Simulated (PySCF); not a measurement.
# Si2H3Cl3 (SMILES [SiH3][Si](Cl)(Cl)Cl): levels of theory compared

Wanted: a comparison of 5 runs (HF/STO-3G, r2SCAN/6-31G, B3LYP/6-31G*, PBE0/6-31G**, PBE0/def2-SVP) of Si2H3Cl3. Input form: a Python script.

Program for the calculation: PySCF 2.14.0.

### Step 1. Starting point

Si2H3Cl3: 8 atoms, total charge 0, spin state singlet. As SMILES, `[SiH3][Si](Cl)(Cl)Cl`. The shape is that of a GFN2-xTB optimisation.

Bond lengths: Si1–Si2 2.326 Å, Si1–Cl6 2.034 Å, Si1–Cl7 2.034 Å, Si1–Cl8 2.034 Å, Si2–H3 1.463 Å, Si2–H4 1.464 Å, Si2–H5 1.464 Å. Some angles: Si2–Si1–Cl6 112.4°, Si2–Si1–Cl7 112.5°, Si2–Si1–Cl8 112.4°, Cl6–Si1–Cl7 106.3°, Cl6–Si1–Cl8 106.4°, Cl7–Si1–Cl8 106.3°, Si1–Si2–H3 110.5°, Si1–Si2–H4 110.4°, Si1–Si2–H5 110.5°, H3–Si2–H4 108.5°.

### Step 2. Energy and gradient at HF/STO-3G (run 1)

Contents of job.py:

```python
# Si(SiH3)Cl3
from pyscf import gto, scf

mol = gto.M(
    atom=[
    ('Si', (-0.003110, 0.006360, -1.063880)),
    ('Si', (0.003600, -0.006860, 1.262420)),
    ('H', (0.796470, 1.109420, 1.779190)),
    ('H', (0.578930, -1.255700, 1.764740)),
    ('H', (-1.360210, 0.116230, 1.779360)),
    ('Cl', (1.875020, -0.008780, -1.845590)),
    ('Cl', (-0.928390, 1.647640, -1.830780)),
    ('Cl', (-0.962320, -1.608310, -1.845450)),
],
    max_memory=1860,
    basis='sto-3g',
    verbose=3,
)

mf = scf.RHF(mol)
mf.conv_tol = 1e-10
mf.kernel()
if not mf.converged:
    mf = mf.newton().run(mf.mo_coeff, mf.mo_occ)

etot = mf.e_tot
print('Final energy', etot)
grad = mf.nuc_grad_method().kernel()
mf.analyze()
```

The run is started by

```console
$ OMP_NUM_THREADS=1 python job.py
```

The log of the run:

```text
converged SCF energy = -1936.87352385387
[... 12 lines left out ...]
MO #3   energy= -103.684326601738  occ= 2
[... 8 lines left out ...]
MO #12  energy= -7.81338143115461  occ= 2
[... 8 lines left out ...]
MO #21  energy= -4.16959165734481  occ= 2
[... 8 lines left out ...]
MO #30  energy= -0.641783651186712 occ= 2
[... 8 lines left out ...]
MO #39  energy= -0.408175893104245 occ= 2
[... 8 lines left out ...]
MO #48  energy= 0.52707603524805   occ= 0
[... 9 lines left out ...]
Dipole moment(X, Y, Z, Debye):  0.01105, -0.01988,  4.05925
```

Wall time 5.4 s (1 thread of Intel Xeon at 2.70GHz, shared host); peak memory 0.12 GiB.

### Step 3. Energy and gradient at r2SCAN/6-31G (run 2)

Contents of calc.py:

```python
from pyscf import gto, dft

system = gto.M(
    atom='''
Si    -0.003110     0.006360    -1.063880
Si     0.003600    -0.006860     1.262420
H      0.796470     1.109420     1.779190
H      0.578930    -1.255700     1.764740
H     -1.360210     0.116230     1.779360
Cl     1.875020    -0.008780    -1.845590
Cl    -0.928390     1.647640    -1.830780
Cl    -0.962320    -1.608310    -1.845450
''',
    max_memory=1860,
    charge=0,
    basis='6-31g',
    verbose=4,
)

myscf = dft.RKS(system, xc='r2scan')
myscf.grids.level = 5
myscf.conv_tol = 1e-10
myscf.kernel()
if not myscf.converged:
    myscf = myscf.newton().run(myscf.mo_coeff, myscf.mo_occ)

etot = myscf.e_tot
print('E(%s) = %.9f' % ('R2SCAN', etot))
grad = myscf.nuc_grad_method().kernel()
myscf.analyze()
```

The run is started by

```console
$ OMP_NUM_THREADS=1 python calc.py
```

The log of the run:

```text
PySCF version 2.14.0

[... 100 lines left out ...]
MO #1   energy= -101.211057924528  occ= 2
[... 13 lines left out ...]
MO #15  energy= -7.12786143765857  occ= 2
[... 13 lines left out ...]
MO #29  energy= -0.578580226923853 occ= 2
[... 13 lines left out ...]
MO #43  energy= -0.0420744767443502 occ= 0
[... 13 lines left out ...]
MO #57  energy= 0.420803265197896  occ= 0
[... 13 lines left out ...]
MO #71  energy= 0.992563612065888  occ= 0
[... 82 lines left out ...]
Dipole moment(X, Y, Z, Debye):  0.00813, -0.01493,  3.03953
```

Wall time 44 s (1 thread of Intel Xeon at 2.70GHz, shared host); peak memory 0.71 GiB.

Runs 3 to 4 aren't shown in full; the table further down has their settings and results.

### Step 4. Energy and forces at PBE0/def2-SVP (run 5)

Contents of geometry.xyz:

```xyz
8
Cl3H3Si2
Si    -0.003110     0.006360    -1.063880
Si     0.003600    -0.006860     1.262420
H      0.796470     1.109420     1.779190
H      0.578930    -1.255700     1.764740
H     -1.360210     0.116230     1.779360
Cl     1.875020    -0.008780    -1.845590
Cl    -0.928390     1.647640    -1.830780
Cl    -0.962320    -1.608310    -1.845450
```

Contents of calc.py:

```python
# Si(SiH3)Cl3
import pyscf.grad
from pyscf import gto, dft

mol = gto.M(
    atom='geometry.xyz',
    spin=0,
    verbose=4,
    basis='def2-svp',
    max_memory=1860,
)

myscf = dft.RKS(mol)
myscf.xc = 'pbe0'
myscf.conv_tol = 1e-10
myscf.grids.level = 5
myscf.kernel()
if not myscf.converged:
    myscf = myscf.newton().run(myscf.mo_coeff, myscf.mo_occ)

energy = myscf.e_tot
print('E = %.10f Eh' % energy)
grad = myscf.Gradients().kernel()
myscf.analyze()
```

The run is started by

```console
$ OMP_NUM_THREADS=1 python calc.py
```

The log of the run:

```text
PySCF version 2.14.0

[... 105 lines left out ...]
MO #10  energy= -7.28311963740463  occ= 2
[... 18 lines left out ...]
MO #29  energy= -0.599312898198715 occ= 2
[... 18 lines left out ...]
MO #48  energy= 0.0794012610866953 occ= 0
[... 18 lines left out ...]
MO #67  energy= 0.642112222322379  occ= 0
[... 18 lines left out ...]
MO #86  energy= 0.999239064283409  occ= 0
[... 18 lines left out ...]
MO #105 energy= 2.20259845784919   occ= 0
[... 116 lines left out ...]
Dipole moment(X, Y, Z, Debye):  0.00410, -0.00787,  1.62674
```

Run time: 53 s. Hardware: 1 thread of Intel Xeon at 2.70GHz, shared host; peak memory 1.1 GiB.

### Step 5. The series

```csv
run,level,integration grid,energy (Eh),dipole moment (D),HOMO energy (eV),LUMO energy (eV),wall time
1,HF/STO-3G,–,-1936.873524,4.06,-9.92,6.53,5.4 s
2,r2SCAN/6-31G,5,-1961.155609,3.04,-8.24,-1.44,44 s
3,B3LYP/6-31G* (spherical functions),5,-1961.512163,2.05,-8.59,-0.63,54 s
4,PBE0/6-31G** (spherical functions),5,-1960.744148,2.13,-8.86,-0.55,69 s
5,PBE0/def2-SVP,5,-1960.221914,1.63,-8.69,-0.42,53 s
```

### Step 6. Outcome

```
                       quantity           value
            run 5: total energy  -1960.22191 Eh
           run 5: dipole moment          1.63 D
             run 5: HOMO energy        -8.69 eV
             run 5: LUMO energy        -0.42 eV
           run 5: HOMO–LUMO gap         8.28 eV
run 5: largest force on an atom      0.601 eV/Å
```

The dipole moment (its size) runs from 1.63 D (PBE0/def2-SVP) to 4.06 D (HF/STO-3G). The two ends differ in method and basis. The HOMO–LUMO gap runs from 6.80 eV (r2SCAN/6-31G) to 16.45 eV (HF/STO-3G). Totals of different functionals can't be ranked against each other. In run 1 the basis is minimal, so the values are rough. All runs together took 3.8 min, the longest 69 s.
